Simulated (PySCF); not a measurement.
# C3H8GeO: core binding energies at several levels of theory, part 2 of 3

PySCF 2.14.0. Atoms count from 0. Earlier steps stand in the parts before.

### Step 6. Core-electron binding energies: PBE, X2C

The job: settings as JSON, then the geometry in Å.

```
{"job": {"kind": "xps", "xc": "PBE"}, "charge": 0, "multiplicity": 1}
C      2.051997     0.982841    -0.185716
C      1.408163     0.058465     0.533629
Ge     0.185640    -1.213046    -0.267168
O     -1.459257    -0.975612     0.387786
C     -2.121254     0.238861     0.187986
H      2.746034     1.699300     0.268750
H      1.918006     1.066951    -1.270644
H      1.574063     0.017537     1.617282
H      0.169749    -0.968823    -1.794342
H      0.508819    -2.668294     0.095970
H     -1.556235     1.106484     0.581110
H     -2.333313     0.436059    -0.881581
H     -3.087456     0.202083     0.716840
```

Level: delta-SCF UKS PBE, pcX-2 on the ionised atom, pcseg-1 elsewhere, spin-free X2C.

Standard output:

```text
ground state, core basis on atom 0 (C), 154 functions
  cycle   1  E = -2287.70211907  |g| = 7.76e-01
  cycle   2  E = -2286.96097646  |g| = 1.98e+00
  cycle   3  E = -2287.81398310  |g| = 2.88e-01
  cycle   4  E = -2287.83259282  |g| = 1.16e-01
  cycle   5  E = -2287.83593561  |g| = 2.36e-02
  cycle   6  E = -2287.83602912  |g| = 1.69e-02
  cycle   7  E = -2287.83610769  |g| = 2.67e-03
  cycle   8  E = -2287.83610757  |g| = 5.98e-04
  cycle   9  E = -2287.83610944  |g| = 1.98e-04
  E(ground) = -2287.84023544 Eh
hole in C 1s of atom 0
  cycle   1  E = -2276.61146253  |g| = 1.52e+00
  cycle   2  E = -2273.49878874  |g| = 2.68e+00
  cycle   3  E = -2276.55521996  |g| = 1.14e+00
  cycle   4  E = -2277.07321074  |g| = 5.07e-01
  cycle   5  E = -2277.16082270  |g| = 2.11e-01
  cycle   6  E = -2277.18105857  |g| = 6.42e-02
  cycle   7  E = -2277.18331435  |g| = 2.13e-02
  cycle   8  E = -2277.18348388  |g| = 1.04e-02
  cycle   9  E = -2277.18352971  |g| = 2.32e-03
  cycle  10  E = -2277.18353288  |g| = 9.10e-04
  cycle  11  E = -2277.18353427  |g| = 3.85e-04
  E(ion) = -2277.18770040 Eh   <S^2> = 0.7720   hole on atom = 1.000   binding energy = 289.870 eV
ground state, core basis on atom 1 (C), 154 functions
  cycle   1  E = -2287.83704064  |g| = 7.38e-02
  cycle   2  E = -2287.83629051  |g| = 5.71e-02
  cycle   3  E = -2287.83580447  |g| = 7.07e-02
  cycle   4  E = -2287.83716502  |g| = 4.78e-03
  cycle   5  E = -2287.83717230  |g| = 7.70e-04
  cycle   6  E = -2287.83717099  |g| = 4.37e-04
  E(ground) = -2287.84133998 Eh
hole in C 1s of atom 1
  cycle   1  E = -2276.61617017  |g| = 1.53e+00
  cycle   2  E = -2273.46807305  |g| = 2.65e+00
  cycle   3  E = -2276.58558550  |g| = 1.11e+00
  cycle   4  E = -2277.10535875  |g| = 4.60e-01
  cycle   5  E = -2277.17896680  |g| = 1.90e-01
  cycle   6  E = -2277.19418709  |g| = 5.70e-02
  cycle   7  E = -2277.19591862  |g| = 1.94e-02
  cycle   8  E = -2277.19607622  |g| = 7.56e-03
  cycle   9  E = -2277.19610213  |g| = 3.41e-03
  cycle  10  E = -2277.19611093  |g| = 7.77e-04
  cycle  11  E = -2277.19611240  |g| = 4.59e-04
  E(ion) = -2277.20030830 Eh   <S^2> = 0.7748   hole on atom = 1.000   binding energy = 289.557 eV
ground state, core basis on atom 3 (O), 154 functions
  cycle   1  E = -2287.86526331  |g| = 1.16e-01
  cycle   2  E = -2287.86392922  |g| = 9.19e-02
  cycle   3  E = -2287.86370394  |g| = 9.88e-02
  cycle   4  E = -2287.86556200  |g| = 7.97e-03
  cycle   5  E = -2287.86557721  |g| = 3.40e-03
  cycle   6  E = -2287.86558274  |g| = 9.44e-04
  cycle   7  E = -2287.86558145  |g| = 1.78e-04
  E(ground) = -2287.87005913 Eh
hole in O 1s of atom 3
  cycle   1  E = -2267.31432838  |g| = 2.26e+00
  cycle   2  E = -2265.52185770  |g| = 2.82e+00
  cycle   3  E = -2267.87496220  |g| = 7.14e-01
  cycle   4  E = -2268.01205502  |g| = 4.80e-01
  cycle   5  E = -2268.14196228  |g| = 1.50e-01
  cycle   6  E = -2268.14895806  |g| = 9.37e-02
  cycle   7  E = -2268.15358296  |g| = 2.09e-02
  cycle   8  E = -2268.15380263  |g| = 7.00e-03
  cycle   9  E = -2268.15382488  |g| = 8.13e-04
  cycle  10  E = -2268.15382478  |g| = 1.94e-04
  E(ion) = -2268.15848349 Eh   <S^2> = 0.7571   hole on atom = 1.000   binding energy = 536.379 eV
ground state, core basis on atom 4 (C), 154 functions
  cycle   1  E = -2287.83540253  |g| = 9.46e-02
  cycle   2  E = -2287.83230455  |g| = 1.43e-01
  cycle   3  E = -2287.83574858  |g| = 4.30e-02
  cycle   4  E = -2287.83607474  |g| = 1.29e-02
  cycle   5  E = -2287.83611777  |g| = 1.06e-03
  cycle   6  E = -2287.83611672  |g| = 2.79e-04
  E(ground) = -2287.84018980 Eh
hole in C 1s of atom 4
  cycle   1  E = -2276.59340024  |g| = 1.52e+00
  cycle   2  E = -2273.57889535  |g| = 2.65e+00
  cycle   3  E = -2273.95368092  |g| = 1.99e+00
  cycle   4  E = -2277.00846975  |g| = 5.75e-01
  cycle   5  E = -2277.11266781  |g| = 2.35e-01
  cycle   6  E = -2277.12723728  |g| = 1.59e-01
  cycle   7  E = -2277.13914290  |g| = 5.13e-02
  cycle   8  E = -2277.14015370  |g| = 2.51e-02
  cycle   9  E = -2277.14051474  |g| = 3.05e-03
  cycle  10  E = -2277.14051865  |g| = 6.79e-04
  cycle  11  E = -2277.14051857  |g| = 2.01e-04
  E(ion) = -2277.14468626 Eh   <S^2> = 0.7617   hole on atom = 1.000   binding energy = 291.039 eV
```

Wall time 18 s (1 thread of Arm Neoverse V2, shared host); peak memory 0.57 GiB.

The holes in one table. −ε is the ground-state orbital energy:

```
     hole  stands for                environment  ΔSCF (eV)  −ε (eV)   ⟨S²⟩
C1s on C0          C0       terminal =CH2 carbon     289.87    269.5  0.772
C1s on C1          C1                  alkene CH     289.56    269.5  0.775
O1s on O3          O3     oxygen bonded to C, Ge     536.38    510.2  0.757
C1s on C4          C4  methyl carbon bonded to O     291.04    270.1  0.762
```

### Step 7. X-ray photoelectron lines: HF, X2C

The job, as its differences from that of step 6:

```diff
@@ -1,2 +1,2 @@
-{"job": {"kind": "xps", "xc": "PBE"}, "charge": 0, "multiplicity": 1}
+{"job": {"kind": "xps", "xc": "HF"}, "charge": 0, "multiplicity": 1}
 C      2.051997     0.982841    -0.185716
```

With the program's defaults for keys left out, this is: delta-SCF UKS HF, pcX-2 on the ionised atom, pcseg-1 elsewhere, spin-free X2C.

Standard output:

```text
ground state, core basis on atom 0 (C), 154 functions
  cycle   1  E = -2285.39121914  |g| = 5.63e-01
  cycle   2  E = -2285.45595134  |g| = 3.38e-01
  cycle   3  E = -2285.47777585  |g| = 6.96e-02
  cycle   4  E = -2285.47920630  |g| = 1.28e-02
  cycle   5  E = -2285.47925999  |g| = 2.74e-03
  cycle   6  E = -2285.47926332  |g| = 7.50e-04
  cycle   7  E = -2285.47926369  |g| = 2.50e-04
  E(ground) = -2285.47926369 Eh
hole in C 1s of atom 0
  cycle   1  E = -2274.22192494  |g| = 1.49e+00
  cycle   2  E = -2274.54309757  |g| = 8.66e-01
  cycle   3  E = -2274.79012727  |g| = 1.25e-01
  cycle   4  E = -2274.79848179  |g| = 3.95e-02
  cycle   5  E = -2274.79988942  |g| = 2.28e-02
  cycle   6  E = -2274.80143262  |g| = 1.52e-02
  cycle   7  E = -2274.80255026  |g| = 1.17e-02
  cycle   8  E = -2274.80351425  |g| = 7.93e-03
  cycle   9  E = -2274.80400950  |g| = 3.98e-03
  cycle  10  E = -2274.80410280  |g| = 1.18e-03
  cycle  11  E = -2274.80410560  |g| = 5.25e-04
  cycle  12  E = -2274.80410639  |g| = 1.99e-04
  E(ion) = -2274.80410639 Eh   <S^2> = 0.9501   hole on atom = 1.000   binding energy = 290.486 eV
ground state, core basis on atom 1 (C), 154 functions
  cycle   1  E = -2285.48237997  |g| = 2.76e-02
  cycle   2  E = -2285.48246333  |g| = 5.64e-03
  cycle   3  E = -2285.48246969  |g| = 3.27e-03
  cycle   4  E = -2285.48247223  |g| = 3.14e-04
  E(ground) = -2285.48247223 Eh
hole in C 1s of atom 1
  cycle   1  E = -2274.23900861  |g| = 1.50e+00
  cycle   2  E = -2274.52815746  |g| = 9.20e-01
  cycle   3  E = -2274.81281416  |g| = 1.34e-01
  cycle   4  E = -2274.82147170  |g| = 3.75e-02
  cycle   5  E = -2274.82269893  |g| = 2.21e-02
  cycle   6  E = -2274.82394813  |g| = 1.70e-02
  cycle   7  E = -2274.82492987  |g| = 1.37e-02
  cycle   8  E = -2274.82613222  |g| = 1.06e-02
  cycle   9  E = -2274.82718211  |g| = 4.77e-03
  cycle  10  E = -2274.82735971  |g| = 1.39e-03
  cycle  11  E = -2274.82736681  |g| = 4.35e-04
  E(ion) = -2274.82736681 Eh   <S^2> = 0.9720   hole on atom = 1.000   binding energy = 289.940 eV
ground state, core basis on atom 3 (O), 154 functions
  cycle   1  E = -2285.51416788  |g| = 4.19e-02
  cycle   2  E = -2285.51437347  |g| = 1.12e-02
  cycle   3  E = -2285.51439515  |g| = 5.96e-03
  cycle   4  E = -2285.51440181  |g| = 7.50e-04
  cycle   5  E = -2285.51440200  |g| = 2.64e-04
  E(ground) = -2285.51440200 Eh
hole in O 1s of atom 3
  cycle   1  E = -2264.96636152  |g| = 2.21e+00
  cycle   2  E = -2265.47820693  |g| = 1.21e+00
  cycle   3  E = -2265.79589087  |g| = 1.08e-01
  cycle   4  E = -2265.79942807  |g| = 2.21e-02
  cycle   5  E = -2265.79983687  |g| = 1.17e-02
  cycle   6  E = -2265.79999466  |g| = 4.23e-03
  cycle   7  E = -2265.80001950  |g| = 1.26e-03
  cycle   8  E = -2265.80002151  |g| = 5.34e-04
  cycle   9  E = -2265.80002194  |g| = 2.73e-04
  E(ion) = -2265.80002194 Eh   <S^2> = 0.7702   hole on atom = 1.000   binding energy = 536.456 eV
ground state, core basis on atom 4 (C), 154 functions
  cycle   1  E = -2285.47912426  |g| = 4.75e-02
  cycle   2  E = -2285.47932773  |g| = 3.09e-02
  cycle   3  E = -2285.47949603  |g| = 3.00e-03
  cycle   4  E = -2285.47949846  |g| = 6.01e-04
  cycle   5  E = -2285.47949864  |g| = 2.67e-04
  E(ground) = -2285.47949864 Eh
hole in C 1s of atom 4
  cycle   1  E = -2274.20649533  |g| = 1.48e+00
  cycle   2  E = -2274.56102296  |g| = 7.62e-01
  cycle   3  E = -2274.74429168  |g| = 1.21e-01
  cycle   4  E = -2274.74991518  |g| = 3.90e-02
  cycle   5  E = -2274.75078668  |g| = 1.89e-02
  cycle   6  E = -2274.75140180  |g| = 1.12e-02
  cycle   7  E = -2274.75176564  |g| = 3.91e-03
  cycle   8  E = -2274.75180717  |g| = 1.33e-03
  cycle   9  E = -2274.75181080  |g| = 6.47e-04
  cycle  10  E = -2274.75181149  |g| = 3.26e-04
  E(ion) = -2274.75181149 Eh   <S^2> = 0.7954   hole on atom = 1.000   binding energy = 291.915 eV
```

It took 25 s on 1 thread of Arm Neoverse V2, shared host; peak memory 0.54 GiB.

The holes in one table. −ε is the ground-state orbital energy:

```
     hole  stands for                environment          ΔSCF (eV)  −ε (eV)   ⟨S²⟩
C1s on C0          C0       terminal =CH2 carbon  290.49 (doubtful)    306.3  0.950
C1s on C1          C1                  alkene CH  289.94 (doubtful)    305.9  0.972
O1s on O3          O3     oxygen bonded to C, Ge             536.46    559.1  0.770
C1s on C4          C4  methyl carbon bonded to O             291.92    306.7  0.795
```

Doubtful: the ion did not converge, its hole moved, or its ⟨S²⟩ is well above 0.75.

### Step 8. X-ray photoelectron lines: SCAN, X2C

The job, as its differences from that of step 7:

```diff
@@ -1,2 +1,2 @@
-{"job": {"kind": "xps", "xc": "HF"}, "charge": 0, "multiplicity": 1}
+{"job": {"kind": "xps", "basis": "pcX-1"}, "charge": 0, "multiplicity": 1}
 C      2.051997     0.982841    -0.185716
```

Method: delta-SCF UKS SCAN, pcX-1 on the ionised atom, pcseg-1 elsewhere, spin-free X2C.

Standard output:

```text
ground state, core basis on atom 0 (C), 133 functions
  cycle   1  E = -2288.13576221  |g| = 6.96e-01
  cycle   2  E = -2287.77020816  |g| = 1.48e+00
  cycle   3  E = -2288.23132303  |g| = 2.14e-01
  cycle   4  E = -2288.24181792  |g| = 6.31e-02
  cycle   5  E = -2288.24286741  |g| = 1.16e-02
  cycle   6  E = -2288.24290573  |g| = 4.26e-03
  cycle   7  E = -2288.24290741  |g| = 2.53e-03
  cycle   8  E = -2288.24291042  |g| = 3.39e-04
  E(ground) = -2288.38377977 Eh
hole in C 1s of atom 0
  cycle   1  E = -2276.98336474  |g| = 1.50e+00
  cycle   2  E = -2274.81315999  |g| = 2.22e+00
  cycle   3  E = -2276.99271200  |g| = 1.07e+00
  cycle   4  E = -2277.49638446  |g| = 3.63e-01
  cycle   5  E = -2277.54555787  |g| = 1.78e-01
  cycle   6  E = -2277.55898330  |g| = 5.05e-02
  cycle   7  E = -2277.56042693  |g| = 1.95e-02
  cycle   8  E = -2277.56061261  |g| = 6.43e-03
  cycle   9  E = -2277.56065299  |g| = 3.68e-03
  cycle  10  E = -2277.56067150  |g| = 1.73e-03
  cycle  11  E = -2277.56067812  |g| = 1.02e-03
  cycle  12  E = -2277.56067737  |g| = 3.40e-04
  E(ion) = -2277.70061043 Eh   <S^2> = 0.7942   hole on atom = 1.000   binding energy = 290.704 eV
ground state, core basis on atom 1 (C), 133 functions
  cycle   1  E = -2288.24192499  |g| = 6.25e-02
  cycle   2  E = -2288.23801565  |g| = 1.34e-01
  cycle   3  E = -2288.24287464  |g| = 6.19e-03
  cycle   4  E = -2288.24288413  |g| = 2.86e-03
  cycle   5  E = -2288.24288543  |g| = 8.39e-04
  cycle   6  E = -2288.24288417  |g| = 3.23e-04
  E(ground) = -2288.38386236 Eh
hole in C 1s of atom 1
  cycle   1  E = -2276.98936095  |g| = 1.51e+00
  cycle   2  E = -2274.32636598  |g| = 2.38e+00
  cycle   3  E = -2277.00847325  |g| = 1.06e+00
  cycle   4  E = -2277.51226259  |g| = 3.61e-01
  cycle   5  E = -2277.56087544  |g| = 1.66e-01
  cycle   6  E = -2277.57254178  |g| = 3.72e-02
  cycle   7  E = -2277.57325042  |g| = 1.35e-02
  cycle   8  E = -2277.57337984  |g| = 5.62e-03
  cycle   9  E = -2277.57341246  |g| = 4.18e-03
  cycle  10  E = -2277.57344345  |g| = 2.24e-03
  cycle  11  E = -2277.57345784  |g| = 1.08e-03
  cycle  12  E = -2277.57345883  |g| = 4.88e-04
  E(ion) = -2277.71320329 Eh   <S^2> = 0.8024   hole on atom = 1.000   binding energy = 290.363 eV
ground state, core basis on atom 3 (O), 133 functions
  cycle   1  E = -2288.24528985  |g| = 4.22e-02
  cycle   2  E = -2288.24401699  |g| = 7.62e-02
  cycle   3  E = -2288.24562437  |g| = 1.06e-02
  cycle   4  E = -2288.24564759  |g| = 5.79e-03
  cycle   5  E = -2288.24565834  |g| = 4.46e-04
  E(ground) = -2288.38393257 Eh
hole in O 1s of atom 3
  cycle   1  E = -2267.66526726  |g| = 2.23e+00
  cycle   2  E = -2266.90398912  |g| = 2.31e+00
  cycle   3  E = -2268.37030299  |g| = 5.34e-01
  cycle   4  E = -2268.42650728  |g| = 3.22e-01
  cycle   5  E = -2268.48793652  |g| = 1.09e-01
  cycle   6  E = -2268.49348311  |g| = 5.12e-02
  cycle   7  E = -2268.49487505  |g| = 7.45e-03
  cycle   8  E = -2268.49490214  |g| = 3.00e-03
  cycle   9  E = -2268.49490947  |g| = 6.63e-04
  cycle  10  E = -2268.49490956  |g| = 2.46e-04
  E(ion) = -2268.63531394 Eh   <S^2> = 0.7625   hole on atom = 1.000   binding energy = 537.387 eV
ground state, core basis on atom 4 (C), 133 functions
  cycle   1  E = -2288.24212861  |g| = 3.64e-02
  cycle   2  E = -2288.24167338  |g| = 5.63e-02
  cycle   3  E = -2288.24236487  |g| = 1.09e-02
  cycle   4  E = -2288.24238562  |g| = 5.29e-03
  cycle   5  E = -2288.24238854  |g| = 3.48e-04
  E(ground) = -2288.38260838 Eh
hole in C 1s of atom 4
  cycle   1  E = -2276.96384703  |g| = 1.50e+00
  cycle   2  E = -2274.69807230  |g| = 2.38e+00
  cycle   3  E = -2276.91669713  |g| = 1.09e+00
  cycle   4  E = -2277.43374270  |g| = 4.55e-01
  cycle   5  E = -2277.49957253  |g| = 1.77e-01
  cycle   6  E = -2277.50993958  |g| = 6.28e-02
  cycle   7  E = -2277.51209808  |g| = 1.36e-02
  cycle   8  E = -2277.51215334  |g| = 9.60e-03
  cycle   9  E = -2277.51220956  |g| = 2.60e-03
  cycle  10  E = -2277.51221477  |g| = 1.02e-03
  cycle  11  E = -2277.51221440  |g| = 3.85e-04
  E(ion) = -2277.65206091 Eh   <S^2> = 0.7708   hole on atom = 1.000   binding energy = 291.993 eV
```

Wall time 25 s (1 thread of Arm Neoverse V2, shared host); peak memory 0.52 GiB.

The holes in one table. −ε is the ground-state orbital energy:

```
     hole  stands for                environment  ΔSCF (eV)  −ε (eV)   ⟨S²⟩
C1s on C0          C0       terminal =CH2 carbon     290.70    274.0  0.794
C1s on C1          C1                  alkene CH     290.36    273.8  0.802
O1s on O3          O3     oxygen bonded to C, Ge     537.39    516.0  0.762
C1s on C4          C4  methyl carbon bonded to O     291.99    274.5  0.771
```

### Step 9. Core holes by ΔSCF: SCAN, X2C

The job, as its differences from that of step 8:

```diff
@@ -1,2 +1,2 @@
-{"job": {"kind": "xps", "basis": "pcX-1"}, "charge": 0, "multiplicity": 1}
+{"job": {"kind": "xps", "basis": "def2-TZVP"}, "charge": 0, "multiplicity": 1}
 C      2.051997     0.982841    -0.185716
```

Method: delta-SCF UKS SCAN, def2-TZVP on the ionised atom, pcseg-1 elsewhere, spin-free X2C.

Standard output:

```text
ground state, core basis on atom 0 (C), 140 functions
  cycle   1  E = -2288.15156150  |g| = 7.03e-01
  cycle   2  E = -2287.78294758  |g| = 1.48e+00
  cycle   3  E = -2288.24987579  |g| = 2.17e-01
  cycle   4  E = -2288.26061252  |g| = 6.49e-02
  cycle   5  E = -2288.26173171  |g| = 1.18e-02
  cycle   6  E = -2288.26177266  |g| = 3.88e-03
  cycle   7  E = -2288.26177476  |g| = 2.64e-03
  cycle   8  E = -2288.26177531  |g| = 4.12e-04
  E(ground) = -2288.40318328 Eh
hole in C 1s of atom 0
  cycle   1  E = -2277.00103826  |g| = 1.46e+00
  cycle   2  E = -2274.84041037  |g| = 2.10e+00
  cycle   3  E = -2276.96287934  |g| = 1.10e+00
  cycle   4  E = -2277.48953646  |g| = 3.74e-01
  cycle   5  E = -2277.54633168  |g| = 1.95e-01
  cycle   6  E = -2277.56293729  |g| = 6.12e-02
  cycle   7  E = -2277.56501761  |g| = 2.48e-02
  cycle   8  E = -2277.56531199  |g| = 6.40e-03
  cycle   9  E = -2277.56535666  |g| = 3.82e-03
  cycle  10  E = -2277.56538053  |g| = 1.98e-03
  cycle  11  E = -2277.56538673  |g| = 1.16e-03
  cycle  12  E = -2277.56538814  |g| = 4.05e-04
  E(ion) = -2277.70544756 Eh   <S^2> = 0.7926   hole on atom = 1.000   binding energy = 291.100 eV
ground state, core basis on atom 1 (C), 140 functions
  cycle   1  E = -2288.26294081  |g| = 3.39e-02
  cycle   2  E = -2288.26176292  |g| = 7.38e-02
  cycle   3  E = -2288.26325470  |g| = 4.44e-03
  cycle   4  E = -2288.26325989  |g| = 2.10e-03
  cycle   5  E = -2288.26326019  |g| = 7.03e-04
  cycle   6  E = -2288.26325735  |g| = 3.05e-04
  E(ground) = -2288.40478087 Eh
hole in C 1s of atom 1
  cycle   1  E = -2277.00819861  |g| = 1.47e+00
  cycle   2  E = -2274.38772389  |g| = 2.24e+00
  cycle   3  E = -2276.97578667  |g| = 1.09e+00
  cycle   4  E = -2277.50737312  |g| = 3.69e-01
  cycle   5  E = -2277.56183046  |g| = 1.83e-01
  cycle   6  E = -2277.57683271  |g| = 4.58e-02
  cycle   7  E = -2277.57793049  |g| = 1.91e-02
  cycle   8  E = -2277.57812549  |g| = 7.12e-03
  cycle   9  E = -2277.57817774  |g| = 4.12e-03
  cycle  10  E = -2277.57822032  |g| = 2.44e-03
  cycle  11  E = -2277.57823880  |g| = 1.45e-03
  cycle  12  E = -2277.57824414  |g| = 6.97e-04
  cycle  13  E = -2277.57824681  |g| = 2.78e-04
  E(ion) = -2277.71817463 Eh   <S^2> = 0.8038   hole on atom = 1.000   binding energy = 290.797 eV
ground state, core basis on atom 3 (O), 140 functions
  cycle   1  E = -2288.28880044  |g| = 5.06e-02
  cycle   2  E = -2288.28724541  |g| = 1.00e-01
  cycle   3  E = -2288.28925819  |g| = 9.84e-03
  cycle   4  E = -2288.28927403  |g| = 1.79e-03
  cycle   5  E = -2288.28927751  |g| = 1.01e-03
  cycle   6  E = -2288.28927505  |g| = 4.10e-04
  E(ground) = -2288.42853298 Eh
hole in O 1s of atom 3
  cycle   1  E = -2267.70248043  |g| = 2.14e+00
  cycle   2  E = -2266.98815201  |g| = 2.09e+00
  cycle   3  E = -2268.35677255  |g| = 5.99e-01
  cycle   4  E = -2268.45710210  |g| = 3.01e-01
  cycle   5  E = -2268.50665169  |g| = 1.27e-01
  cycle   6  E = -2268.51478318  |g| = 5.00e-02
  cycle   7  E = -2268.51610633  |g| = 6.22e-03
  cycle   8  E = -2268.51612676  |g| = 3.16e-03
  cycle   9  E = -2268.51613311  |g| = 7.44e-04
  cycle  10  E = -2268.51613304  |g| = 2.89e-04
  E(ion) = -2268.65718295 Eh   <S^2> = 0.7622   hole on atom = 1.000   binding energy = 538.006 eV
ground state, core basis on atom 4 (C), 140 functions
  cycle   1  E = -2288.26124181  |g| = 8.45e-02
  cycle   2  E = -2288.25661317  |g| = 1.76e-01
  cycle   3  E = -2288.26253801  |g| = 6.48e-03
  cycle   4  E = -2288.26254500  |g| = 1.98e-03
  cycle   5  E = -2288.26254573  |g| = 6.11e-04
  cycle   6  E = -2288.26254585  |g| = 1.03e-04
  E(ground) = -2288.40317373 Eh
hole in C 1s of atom 4
  cycle   1  E = -2276.98342738  |g| = 1.46e+00
  cycle   2  E = -2274.73479656  |g| = 2.24e+00
  cycle   3  E = -2276.62680247  |g| = 1.33e+00
  cycle   4  E = -2277.44723326  |g| = 4.27e-01
  cycle   5  E = -2277.49865748  |g| = 2.26e-01
  cycle   6  E = -2277.51658013  |g| = 6.64e-02
  cycle   7  E = -2277.51896570  |g| = 1.83e-02
  cycle   8  E = -2277.51908239  |g| = 1.24e-02
  cycle   9  E = -2277.51917163  |g| = 2.70e-03
  cycle  10  E = -2277.51917963  |g| = 1.27e-03
  cycle  11  E = -2277.51918193  |g| = 4.62e-04
  E(ion) = -2277.65914902 Eh   <S^2> = 0.7698   hole on atom = 1.000   binding energy = 292.360 eV
```

Run time: 28 s. Hardware: 1 thread of Arm Neoverse V2, shared host; peak memory 0.52 GiB.

Binding energies by hole, beside the orbital energy of the ground state; the difference holds orbital relaxation and, for a density functional, its self-interaction error:

| hole | stands for | environment | ΔSCF (eV) | −ε (eV) | ⟨S²⟩ |
| --- | --- | --- | --- | --- | --- |
| C1s on C0 | C0 | terminal =CH2 carbon | 291.10 | 274.0 | 0.793 |
| C1s on C1 | C1 | alkene CH | 290.80 | 273.9 | 0.804 |
| O1s on O3 | O3 | oxygen bonded to C, Ge | 538.01 | 516.2 | 0.762 |
| C1s on C4 | C4 | methyl carbon bonded to O | 292.36 | 274.5 | 0.770 |

(Part 2 of 3 ends here.)
